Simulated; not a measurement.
# C213N2 (NVN centre in diamond, charge 0, 216-site cell): the cost of one run

Program: an electronic-structure code. Level of theory: DFT PBE, scalar-relativistic, plane waves, PAW, and further levels as typed in the inputs. These are calculated values, not measurements.

1 further run of the same task is left out (for a known fault of the program).

## Step 1: Starting point

Symmetry: Cmm2, No. 35, orthorhombic system. The conventional cell has a = 15.146 Å, b = 15.146 Å, c = 10.710 Å, α = 90.00°, β = 90.00°, γ = 90.00°. C (site symmetry m) has 3 C at 1.49 Å as nearest neighbours. N (site symmetry m) has 3 C at 1.48 to 1.49 Å as nearest neighbours. C (site symmetry 1) has 4 C at 1.49 to 1.57 Å as nearest neighbours. C (site symmetry 1) has 1 N at 1.49 Å and 3 C at 1.55 to 1.56 Å as nearest neighbours. C (site symmetry m) has 1 N at 1.48 Å and 3 C at 1.54 to 1.55 Å as nearest neighbours. C (site symmetry m) is surrounded by 4 C at 1.49 to 1.57 Å. C (site symmetry 1) has 4 C at 1.54 to 1.55 Å as nearest neighbours. Around C (site symmetry m) lie 4 C at 1.54 to 1.57 Å. Only part of the 74 independent sites is listed.

Structure file:

```
CELL_PARAMETERS angstrom
10.71000 0.00000 0.00000
0.00000 10.71000 0.00000
0.00000 0.00000 10.71000
ATOMIC_POSITIONS crystal
C 0.40892 0.40941 0.42392
C 0.40892 0.59059 0.24275
N 0.58821 0.40981 0.24314
N 0.58821 0.59019 0.42353
C 0.33448 0.33447 0.33372
C 0.33448 0.66553 0.33294
C 0.66540 0.33398 0.32989
C 0.66540 0.66602 0.33677
C 0.33448 0.50039 0.16781
C 0.33448 0.49961 0.49886
C 0.66540 0.49656 0.16731
C 0.66540 0.50344 0.49935
C 0.50314 0.33315 0.16649
C 0.49904 0.33485 0.49849
C 0.49904 0.66515 0.16818
C 0.50314 0.66685 0.50018
C 0.41795 0.41710 0.08427
C 0.41795 0.74906 0.41623
C 0.74759 0.41854 0.41480
C 0.41795 0.25094 0.25043
C 0.41795 0.58290 0.58240
C 0.74759 0.58146 0.25187
C 0.25057 0.41700 0.25034
C 0.58243 0.41818 0.58204
C 0.58243 0.74871 0.25151
C 0.25057 0.58300 0.41633
C 0.58243 0.25129 0.41516
C 0.58243 0.58182 0.08463
C 0.16705 0.50000 0.33333
C 0.49999 0.16688 0.33313
C 0.49999 0.49980 0.00021
C 0.49999 0.50020 0.66646
C 0.49999 0.83312 0.33354
C 0.83286 0.50000 0.33333
C 0.41663 0.75079 0.08255
C 0.75065 0.41612 0.08255
C 0.75065 0.75078 0.41721
C 0.41663 0.24921 0.58412
C 0.75065 0.24922 0.24945
C 0.75065 0.58388 0.58411
C 0.24928 0.41666 0.58423
C 0.24928 0.75090 0.24999
C 0.58373 0.75126 0.58460
C 0.24928 0.24910 0.41668
C 0.24928 0.58334 0.08244
C 0.58373 0.24874 0.08207
C 0.33405 0.33337 0.00062
C 0.33333 0.33334 0.66673
C 0.33333 0.66666 0.99994
C 0.33405 0.66663 0.66605
C 0.66692 0.33290 0.99938
C 0.66641 0.33419 0.66571
C 0.66641 0.66581 0.00096
C 0.66692 0.66710 0.66729
C 0.33405 0.16729 0.16670
C 0.33333 0.16661 0.49999
C 0.33333 0.83339 0.16667
C 0.33405 0.83271 0.49996
C 0.66692 0.16604 0.16624
C 0.66641 0.16763 0.49914
C 0.66641 0.83237 0.16752
C 0.66692 0.83396 0.50043
C 0.16707 0.33360 0.16693
C 0.16665 0.33340 0.49993
C 0.16665 0.66660 0.16673
C 0.16707 0.66640 0.49974
C 0.83370 0.33300 0.16634
C 0.83190 0.33410 0.49923
C 0.83190 0.66590 0.16744
C 0.83370 0.66700 0.50033
C 0.08336 0.41675 0.41658
C 0.41670 0.08339 0.41662
C 0.41670 0.41672 0.74994
C 0.74952 0.74940 0.08393
C 0.08336 0.58325 0.25008
C 0.41670 0.58328 0.91672
C 0.41670 0.91661 0.25005
C 0.74952 0.25060 0.58274
C 0.25038 0.74979 0.58312
C 0.58341 0.08317 0.24988
C 0.58341 0.41654 0.91650
C 0.91659 0.41659 0.24993
C 0.25038 0.25021 0.08354
C 0.58341 0.58346 0.75016
C 0.58341 0.91683 0.41679
C 0.91659 0.58341 0.41674
C 0.16644 0.16640 0.33330
C 0.16644 0.49996 0.99973
C 0.16644 0.50004 0.66693
C 0.16644 0.83360 0.33337
C 0.50018 0.16614 0.99948
C 0.49998 0.16653 0.66680
C 0.49998 0.83347 0.99986
C 0.50018 0.83386 0.66719
C 0.83346 0.16651 0.33314
C 0.83346 0.49981 0.99984
C 0.83346 0.50019 0.66683
C 0.83346 0.83349 0.33353
C 0.08340 0.41665 0.08337
C 0.08340 0.74996 0.41668
C 0.41684 0.08330 0.08329
C 0.41684 0.75005 0.75003
C 0.74992 0.08359 0.41647
C 0.74992 0.41687 0.74974
C 0.08340 0.25004 0.24998
C 0.08340 0.58335 0.58330
C 0.41684 0.24995 0.91663
C 0.41684 0.91670 0.58338
C 0.74992 0.58313 0.91693
C 0.74992 0.91641 0.25020
C 0.25029 0.08354 0.25006
C 0.25029 0.41673 0.91687
C 0.58325 0.08378 0.58300
C 0.58325 0.74966 0.91711
C 0.91619 0.41699 0.58291
C 0.91619 0.74958 0.25033
C 0.25029 0.58327 0.74980
C 0.25029 0.91646 0.41660
C 0.58325 0.25034 0.74956
C 0.58325 0.91622 0.08367
C 0.91619 0.25042 0.41634
C 0.91619 0.58301 0.08376
C 0.99994 0.33347 0.33328
C 0.99994 0.66653 0.33339
C 0.33349 0.00000 0.33333
C 0.66664 0.00000 0.33333
C 0.99994 0.49994 0.16680
C 0.99994 0.50006 0.49987
C 0.33349 0.50000 0.83333
C 0.66664 0.50000 0.83333
C 0.50004 0.99982 0.16673
C 0.50004 0.00018 0.49994
C 0.50004 0.33339 0.83316
C 0.50004 0.66661 0.83351
C 0.08316 0.74992 0.08341
C 0.75020 0.08290 0.08315
C 0.75020 0.75018 0.75043
C 0.08316 0.25008 0.58326
C 0.75020 0.24982 0.91623
C 0.75020 0.91710 0.58352
C 0.24997 0.08322 0.58338
C 0.24997 0.75005 0.91655
C 0.91693 0.75022 0.58355
C 0.24997 0.24995 0.75012
C 0.24997 0.91678 0.08329
C 0.91693 0.24978 0.08312
C 0.16687 0.16674 0.00008
C 0.16667 0.16674 0.66659
C 0.16667 0.83326 0.00008
C 0.16687 0.83326 0.66659
C 0.83348 0.16650 0.99983
C 0.83319 0.16699 0.66635
C 0.83319 0.83301 0.00032
C 0.83348 0.83350 0.66684
C 0.08312 0.08322 0.41662
C 0.08312 0.41672 0.75012
C 0.41671 0.08320 0.75014
C 0.08312 0.58328 0.91655
C 0.08312 0.91678 0.25005
C 0.41671 0.91680 0.91653
C 0.58341 0.08307 0.91640
C 0.91675 0.08319 0.24992
C 0.91675 0.41658 0.91652
C 0.58341 0.91693 0.75027
C 0.91675 0.58342 0.75015
C 0.91675 0.91681 0.41675
C 0.00015 0.33326 0.99994
C 0.99975 0.33341 0.66639
C 0.99975 0.66659 0.00027
C 0.00015 0.66674 0.66673
C 0.33336 0.00003 0.00000
C 0.33336 0.99997 0.66667
C 0.66679 0.99964 0.00009
C 0.66679 0.00036 0.66658
C 0.00015 0.16661 0.16660
C 0.99975 0.16694 0.49992
C 0.99975 0.83306 0.16674
C 0.00015 0.83339 0.50007
C 0.33336 0.16667 0.83337
C 0.33336 0.83333 0.83330
C 0.66679 0.16676 0.83298
C 0.66679 0.83324 0.83369
C 0.16678 0.00010 0.16663
C 0.16678 0.99990 0.50003
C 0.16678 0.33330 0.83343
C 0.16678 0.66670 0.83324
C 0.83334 0.99971 0.16665
C 0.83334 0.00029 0.50001
C 0.83334 0.33332 0.83304
C 0.83334 0.66668 0.83362
C 0.08347 0.08335 0.08334
C 0.08347 0.75000 0.74998
C 0.75002 0.08353 0.74980
C 0.08347 0.25000 0.91668
C 0.08347 0.91665 0.58333
C 0.75002 0.91647 0.91686
C 0.25005 0.08337 0.91671
C 0.91660 0.08358 0.58323
C 0.91660 0.74990 0.91691
C 0.25005 0.91663 0.74996
C 0.91660 0.25010 0.74975
C 0.91660 0.91642 0.08343
C 0.99992 0.00000 0.33333
C 0.99992 0.50000 0.83333
C 0.50008 0.00000 0.83333
C 0.08336 0.08337 0.74997
C 0.08336 0.91663 0.91670
C 0.91676 0.08326 0.91659
C 0.91676 0.91674 0.75008
C 0.00006 0.99990 0.00003
C 0.00006 0.00010 0.66663
C 0.00006 0.16670 0.83323
C 0.00006 0.83330 0.83343
C 0.16672 0.00000 0.83333
C 0.83339 0.00000 0.83333
```

## Step 2: Triplet at excited geometry

It takes the final geometry of an earlier run.

Contents of input.yaml:

```yaml
crystal:
  lattice:
    - [10.71, 0.0, 0.0]
    - [0.0, 10.71, 0.0]
    - [0.0, 0.0, 10.71]
  atoms:
    - { symbol: C, position: [0.4089201611, 0.4094138178, 0.4239195155], spin: 0.25 }
    - { symbol: C, position: [0.4089201611, 0.5905861822, 0.2427471511], spin: 0.25 }
    - { symbol: "N", position: [0.5882123256, 0.4098062012, 0.2431395345] }
    - { symbol: "N", position: [0.5882123256, 0.5901937988, 0.4235271322] }
    - { symbol: C, position: [0.3344775976, 0.3344739229, 0.3337222493] }
    - { symbol: C, position: [0.3344775976, 0.6655260771, 0.3329444173] }
    - { symbol: C, position: [0.6654012508, 0.3339802608, 0.3298938016] }
    - { symbol: C, position: [0.6654012508, 0.6660197392, 0.336772865] }
    - { symbol: C, position: [0.3344775976, 0.500388916, 0.1678072562] }
    - { symbol: C, position: [0.3344775976, 0.499611084, 0.4988594105] }
    - { symbol: C, position: [0.6654012508, 0.4965604683, 0.1673135942] }
    - { symbol: C, position: [0.6654012508, 0.5034395317, 0.4993530725] }
    - { symbol: C, position: [0.5031370733, 0.3331526903, 0.1664860236] }
    - { symbol: C, position: [0.4990402318, 0.3348469019, 0.4984864314] }
    - { symbol: C, position: [0.4990402318, 0.6651530981, 0.1681802353] }
    - { symbol: C, position: [0.5031370733, 0.6668473097, 0.500180643] }
    - { symbol: C, position: [0.4179456323, 0.4171014177, 0.0842687595] }
    - { symbol: C, position: [0.4179456323, 0.7490645739, 0.4162319156] }
    - { symbol: C, position: [0.7475879404, 0.4185382412, 0.4147950921] }
    - { symbol: C, position: [0.4179456323, 0.2509354261, 0.250434751] }
    - { symbol: C, position: [0.4179456323, 0.5828985823, 0.5823979072] }
    - { symbol: C, position: [0.7475879404, 0.5814617588, 0.2518715745] }
    - { symbol: C, position: [0.2505716768, 0.41700242, 0.2503357534] }
    - { symbol: C, position: [0.5824251813, 0.4181781063, 0.5820401018] }
    - { symbol: C, position: [0.5824251813, 0.7487067684, 0.2515114396] }
    - { symbol: C, position: [0.2505716768, 0.58299758, 0.4163309133] }
    - { symbol: C, position: [0.5824251813, 0.2512932316, 0.415155227] }
    - { symbol: C, position: [0.5824251813, 0.5818218937, 0.0846265649] }
    - { symbol: C, position: [0.1670527199, 0.5, 0.3333333333] }
    - { symbol: C, position: [0.4999929312, 0.1668757326, 0.3331299484] }
    - { symbol: C, position: [0.4999929312, 0.499796615, 0.0002090659] }
    - { symbol: C, position: [0.4999929312, 0.500203385, 0.6664576007] }
    - { symbol: C, position: [0.4999929312, 0.8331242674, 0.3335367183] }
    - { symbol: C, position: [0.8328586203, 0.5, 0.3333333333] }
    - { symbol: C, position: [0.4166288624, 0.7507871692, 0.0825461641] }
    - { symbol: C, position: [0.7506465813, 0.4161203369, 0.0825531032] }
    - { symbol: C, position: [0.7506465813, 0.7507802301, 0.4172129965] }
    - { symbol: C, position: [0.4166288624, 0.2492128308, 0.5841205026] }
    - { symbol: C, position: [0.7506465813, 0.2492197699, 0.2494536702] }
    - { symbol: C, position: [0.7506465813, 0.5838796631, 0.5841135634] }
    - { symbol: C, position: [0.2492765434, 0.4166576185, 0.5842287441] }
    - { symbol: C, position: [0.2492765434, 0.7508954108, 0.2499909518] }
    - { symbol: C, position: [0.5837322595, 0.7512622852, 0.5845956185] }
    - { symbol: C, position: [0.2492765434, 0.2491045892, 0.4166757149] }
    - { symbol: C, position: [0.2492765434, 0.5833423815, 0.0824379225] }
    - { symbol: C, position: [0.5837322595, 0.2487377148, 0.0820710481] }
    - { symbol: C, position: [0.3340477755, 0.3333699601, 0.0006216073] }
    - { symbol: C, position: [0.3333293251, 0.3333412681, 0.6667272655] }
    - { symbol: C, position: [0.3333293251, 0.6666587319, -6.05988e-05] }
    - { symbol: C, position: [0.3340477755, 0.6666300399, 0.6660450594] }
    - { symbol: C, position: [0.6669176476, 0.332904825, -0.0006246917] }
    - { symbol: C, position: [0.6664051486, 0.3341897039, 0.6657056934] }
    - { symbol: C, position: [0.6664051486, 0.6658102961, 0.0009609733] }
    - { symbol: C, position: [0.6669176476, 0.667095175, 0.6672913584] }
    - { symbol: C, position: [0.3340477755, 0.1672882739, 0.1667032935] }
    - { symbol: C, position: [0.3333293251, 0.1666060678, 0.4999920653] }
    - { symbol: C, position: [0.3333293251, 0.8333939322, 0.1666746014] }
    - { symbol: C, position: [0.3340477755, 0.8327117261, 0.4999633732] }
    - { symbol: C, position: [0.6669176476, 0.166041975, 0.1662381584] }
    - { symbol: C, position: [0.6664051486, 0.16762764, 0.4991436294] }
    - { symbol: C, position: [0.6664051486, 0.83237236, 0.1675230372] }
    - { symbol: C, position: [0.6669176476, 0.833958025, 0.5004285083] }
    - { symbol: C, position: [0.1670738463, 0.3335959325, 0.1669292659] }
    - { symbol: C, position: [0.1666542696, 0.3334014875, 0.4999318459] }
    - { symbol: C, position: [0.1666542696, 0.6665985125, 0.1667348208] }
    - { symbol: C, position: [0.1670738463, 0.6664040675, 0.4997374008] }
    - { symbol: C, position: [0.8337042116, 0.3330022048, 0.1663355382] }
    - { symbol: C, position: [0.8318954697, 0.3341047588, 0.4992285745] }
    - { symbol: C, position: [0.8318954697, 0.6658952412, 0.1674380921] }
    - { symbol: C, position: [0.8337042116, 0.6669977952, 0.5003311285] }
    - { symbol: C, position: [0.0833636041, 0.4167492809, 0.4165840524] }
    - { symbol: C, position: [0.4167008089, 0.0833886203, 0.4166151152] }
    - { symbol: C, position: [0.4167008089, 0.4167182181, 0.7499447131] }
    - { symbol: C, position: [0.7495234261, 0.7494029053, 0.083930428] }
    - { symbol: C, position: [0.0833636041, 0.5832507191, 0.2500826143] }
    - { symbol: C, position: [0.4167008089, 0.5832817819, 0.9167219536] }
    - { symbol: C, position: [0.4167008089, 0.9166113797, 0.2500515514] }
    - { symbol: C, position: [0.7495234261, 0.2505970947, 0.5827362386] }
    - { symbol: C, position: [0.2503759298, 0.7497887825, 0.5831221158] }
    - { symbol: C, position: [0.5834078086, 0.083168916, 0.2498757734] }
    - { symbol: C, position: [0.5834078086, 0.4165424401, 0.9165022493] }
    - { symbol: C, position: [0.9165885104, 0.4165929218, 0.2499262551] }
    - { symbol: C, position: [0.2503759298, 0.2502112175, 0.0835445508] }
    - { symbol: C, position: [0.5834078086, 0.5834575599, 0.7501644173] }
    - { symbol: C, position: [0.5834078086, 0.916831084, 0.4167908933] }
    - { symbol: C, position: [0.9165885104, 0.5834070782, 0.4167404116] }
    - { symbol: C, position: [0.1664354275, 0.1663984549, 0.3332951159] }
    - { symbol: C, position: [0.1664354275, 0.4999617825, -0.0002682118] }
    - { symbol: C, position: [0.1664354275, 0.5000382175, 0.6669348784] }
    - { symbol: C, position: [0.1664354275, 0.8336015451, 0.3333715508] }
    - { symbol: C, position: [0.5001834773, 0.1661448209, -0.0005218458] }
    - { symbol: C, position: [0.499977016, 0.1665299447, 0.6668033886] }
    - { symbol: C, position: [0.499977016, 0.8334700553, -0.000136722] }
    - { symbol: C, position: [0.5001834773, 0.8338551791, 0.6671885124] }
    - { symbol: C, position: [0.8334583324, 0.1665073414, 0.3331404193] }
    - { symbol: C, position: [0.8334583324, 0.499807086, -0.0001593253] }
    - { symbol: C, position: [0.8334583324, 0.500192914, 0.6668259919] }
    - { symbol: C, position: [0.8334583324, 0.8334926586, 0.3335262474] }
    - { symbol: C, position: [0.0834049907, 0.4166503164, 0.0833707403] }
    - { symbol: C, position: [0.0834049907, 0.749962593, 0.4166830169] }
    - { symbol: C, position: [0.4168443608, 0.0833006826, 0.0832856686] }
    - { symbol: C, position: [0.4168443608, 0.7500476647, 0.7500326507] }
    - { symbol: C, position: [0.7499194303, 0.0835922411, 0.4164674098] }
    - { symbol: C, position: [0.7499194303, 0.4168659235, 0.7497410922] }
    - { symbol: C, position: [0.0834049907, 0.250037407, 0.2499836497] }
    - { symbol: C, position: [0.0834049907, 0.5833496836, 0.5832959264] }
    - { symbol: C, position: [0.4168443608, 0.2499523353, 0.916634016] }
    - { symbol: C, position: [0.4168443608, 0.9166993174, 0.5833809981] }
    - { symbol: C, position: [0.7499194303, 0.5831340765, 0.9169255744] }
    - { symbol: C, position: [0.7499194303, 0.9164077589, 0.2501992569] }
    - { symbol: C, position: [0.2502866344, 0.0835363131, 0.2500633842] }
    - { symbol: C, position: [0.2502866344, 0.4167300509, 0.9168696464] }
    - { symbol: C, position: [0.5832505406, 0.0837777892, 0.5829975573] }
    - { symbol: C, position: [0.5832505406, 0.749664224, 0.9171111225] }
    - { symbol: C, position: [0.9161864385, 0.4169945035, 0.5829102158] }
    - { symbol: C, position: [0.9161864385, 0.7495768825, 0.2503278368] }
    - { symbol: C, position: [0.2502866344, 0.5832699491, 0.7497970202] }
    - { symbol: C, position: [0.2502866344, 0.9164636869, 0.4166032824] }
    - { symbol: C, position: [0.5832505406, 0.250335776, 0.7495555441] }
    - { symbol: C, position: [0.5832505406, 0.9162222108, 0.0836691094] }
    - { symbol: C, position: [0.9161864385, 0.2504231175, 0.4163388299] }
    - { symbol: C, position: [0.9161864385, 0.5830054965, 0.0837564508] }
    - { symbol: C, position: [-6.27869e-05, 0.3334654696, 0.3332759419] }
    - { symbol: C, position: [-6.27869e-05, 0.6665345304, 0.3333907248] }
    - { symbol: C, position: [0.3334904439, 0.0, 0.3333333333] }
    - { symbol: C, position: [0.6666375782, 0.0, 0.3333333333] }
    - { symbol: C, position: [-6.27869e-05, 0.4999426086, 0.1667988029] }
    - { symbol: C, position: [-6.27869e-05, 0.5000573914, 0.4998678637] }
    - { symbol: C, position: [0.3334904439, 0.5, 0.8333333333] }
    - { symbol: C, position: [0.6666375782, 0.5, 0.8333333333] }
    - { symbol: C, position: [0.5000371, -0.0001752279, 0.1667266057] }
    - { symbol: C, position: [0.5000371, 0.0001752279, 0.4999400609] }
    - { symbol: C, position: [0.5000371, 0.3333932724, 0.8331581054] }
    - { symbol: C, position: [0.5000371, 0.6666067276, 0.8335085612] }
    - { symbol: C, position: [0.0831574901, 0.7499221104, 0.0834112229] }
    - { symbol: C, position: [0.7502008717, 0.0828998598, 0.0831501589] }
    - { symbol: C, position: [0.7502008717, 0.7501831745, 0.7504334735] }
    - { symbol: C, position: [0.0831574901, 0.2500778896, 0.5832554438] }
    - { symbol: C, position: [0.7502008717, 0.2498168255, 0.9162331932] }
    - { symbol: C, position: [0.7502008717, 0.9171001402, 0.5835165078] }
    - { symbol: C, position: [0.2499735452, 0.0832154829, 0.5833785554] }
    - { symbol: C, position: [0.2499735452, 0.750045222, 0.9165488162] }
    - { symbol: C, position: [0.9169316393, 0.75021655, 0.5835498834] }
    - { symbol: C, position: [0.2499735452, 0.249954778, 0.7501178504] }
    - { symbol: C, position: [0.2499735452, 0.9167845171, 0.0832881113] }
    - { symbol: C, position: [0.9169316393, 0.24978345, 0.0831167833] }
    - { symbol: C, position: [0.1668691958, 0.1667429263, 7.62597e-05] }
    - { symbol: C, position: [0.1666682021, 0.1667441165, 0.6665892168] }
    - { symbol: C, position: [0.1666682021, 0.8332558835, 7.74499e-05] }
    - { symbol: C, position: [0.1668691958, 0.8332570737, 0.666590407] }
    - { symbol: C, position: [0.8334792328, 0.1664980821, -0.0001685846] }
    - { symbol: C, position: [0.8331919184, 0.1669852464, 0.666348087] }
    - { symbol: C, position: [0.8331919184, 0.8330147536, 0.0003185797] }
    - { symbol: C, position: [0.8334792328, 0.8335019179, 0.6668352512] }
    - { symbol: C, position: [0.0831189567, 0.0832167093, 0.4166159049] }
    - { symbol: C, position: [0.0831189567, 0.4167174285, 0.7501166241] }
    - { symbol: C, position: [0.416710252, 0.0831967883, 0.750136545] }
    - { symbol: C, position: [0.0831189567, 0.5832825715, 0.9165500426] }
    - { symbol: C, position: [0.0831189567, 0.9167832907, 0.2500507618] }
    - { symbol: C, position: [0.416710252, 0.9168032117, 0.9165301216] }
    - { symbol: C, position: [0.5834103203, 0.0830655737, 0.916398907] }
    - { symbol: C, position: [0.9167538867, 0.0831856567, 0.2499164512] }
    - { symbol: C, position: [0.9167538867, 0.4165831179, 0.9165189901] }
    - { symbol: C, position: [0.5834103203, 0.9169344263, 0.7502677596] }
    - { symbol: C, position: [0.9167538867, 0.5834168821, 0.7501476766] }
    - { symbol: C, position: [0.9167538867, 0.9168143433, 0.4167502154] }
    - { symbol: C, position: [0.0001470482, 0.3332636826, -5.9914e-05] }
    - { symbol: C, position: [-0.0002506569, 0.3334105332, 0.6663946703] }
    - { symbol: C, position: [-0.0002506569, 0.6665894668, 0.0002719964] }
    - { symbol: C, position: [0.0001470482, 0.6667363174, 0.6667265807] }
    - { symbol: C, position: [0.3333569888, 3.48386e-05, -1.6018e-06] }
    - { symbol: C, position: [0.3333569888, -3.48386e-05, 0.6666682684] }
    - { symbol: C, position: [0.6667857642, -0.0003556476, 8.93819e-05] }
    - { symbol: C, position: [0.6667857642, 0.0003556476, 0.6665772848] }
    - { symbol: C, position: [0.0001470482, 0.1666067526, 0.1665970159] }
    - { symbol: C, position: [-0.0002506569, 0.1669386631, 0.4999228002] }
    - { symbol: C, position: [-0.0002506569, 0.8330613369, 0.1667438665] }
    - { symbol: C, position: [0.0001470482, 0.8333932474, 0.5000696507] }
    - { symbol: C, position: [0.3333569888, 0.1666650649, 0.8333681719] }
    - { symbol: C, position: [0.3333569888, 0.8333349351, 0.8332984948] }
    - { symbol: C, position: [0.6667857642, 0.1667560486, 0.8329776857] }
    - { symbol: C, position: [0.6667857642, 0.8332439514, 0.8336889809] }
    - { symbol: C, position: [0.1667778916, 9.54927e-05, 0.1666328024] }
    - { symbol: C, position: [0.1667778916, -9.54927e-05, 0.5000338642] }
    - { symbol: C, position: [0.1667778916, 0.3332994691, 0.8334288261] }
    - { symbol: C, position: [0.1667778916, 0.6667005309, 0.8332378406] }
    - { symbol: C, position: [0.8333426334, -0.0002893231, 0.1666536275] }
    - { symbol: C, position: [0.8333426334, 0.0002893231, 0.5000130392] }
    - { symbol: C, position: [0.8333426334, 0.3333202942, 0.8330440103] }
    - { symbol: C, position: [0.8333426334, 0.6666797058, 0.8336226564] }
    - { symbol: C, position: [0.0834663817, 0.0833495214, 0.0833380694] }
    - { symbol: C, position: [0.0834663817, 0.7499952639, 0.7499838119] }
    - { symbol: C, position: [0.7500172968, 0.0835304791, 0.7498028542] }
    - { symbol: C, position: [0.0834663817, 0.2500047361, 0.9166828547] }
    - { symbol: C, position: [0.0834663817, 0.9166504786, 0.5833285973] }
    - { symbol: C, position: [0.7500172968, 0.9164695209, 0.9168638124] }
    - { symbol: C, position: [0.2500487059, 0.0833738538, 0.9167071871] }
    - { symbol: C, position: [0.9165972999, 0.0835815409, 0.583233314] }
    - { symbol: C, position: [0.9165972999, 0.7498999807, 0.9169148742] }
    - { symbol: C, position: [0.2500487059, 0.9166261462, 0.7499594795] }
    - { symbol: C, position: [0.9165972999, 0.2501000193, 0.7497517925] }
    - { symbol: C, position: [0.9165972999, 0.9164184591, 0.0834333527] }
    - { symbol: C, position: [-8.12913e-05, 0.0, 0.3333333333] }
    - { symbol: C, position: [-8.12913e-05, 0.5, 0.8333333333] }
    - { symbol: C, position: [0.5000770554, 0.0, 0.8333333333] }
    - { symbol: C, position: [0.0833580509, 0.083365827, 0.7499675063] }
    - { symbol: C, position: [0.0833580509, 0.916634173, 0.9166991603] }
    - { symbol: C, position: [0.9167604089, 0.0832550134, 0.9165883467] }
    - { symbol: C, position: [0.9167604089, 0.9167449866, 0.75007832] }
    - { symbol: C, position: [6.02439e-05, -0.0001014105, 3.40718e-05] }
    - { symbol: C, position: [6.02439e-05, 0.0001014105, 0.6666325949] }
    - { symbol: C, position: [6.02439e-05, 0.1667007384, 0.8332319228] }
    - { symbol: C, position: [6.02439e-05, 0.8332992616, 0.8334347439] }
    - { symbol: C, position: [0.1667172096, 0.0, 0.8333333333] }
    - { symbol: C, position: [0.8333927019, 0.0, 0.8333333333] }
magnetization:
  spin_polarized: true
scf:
  occupations: { method: explicit, values: { up: [[1, 1]], down: [[0, 0]] } }
  n_extra_bands: 6
output:
  forces: true
  stress: false
  eigenvalues: true
kpoints:
  mp_grid: { grid: [1, 1, 1] }
hamiltonian:
  xc: pbe
```

On the command line:

```bash
> dft run input.yaml --threads 8 --pin off --max-ram 24576MiB --backend cpu --events-out ev --progress --plain --runs-dir out
```

**Question.** How long does this run take on 8 threads of Intel Xeon Platinum 8488C (Sapphire Rapids), shared host, and how much memory does it need?

About 29 s, with a peak of 3.5 GiB.
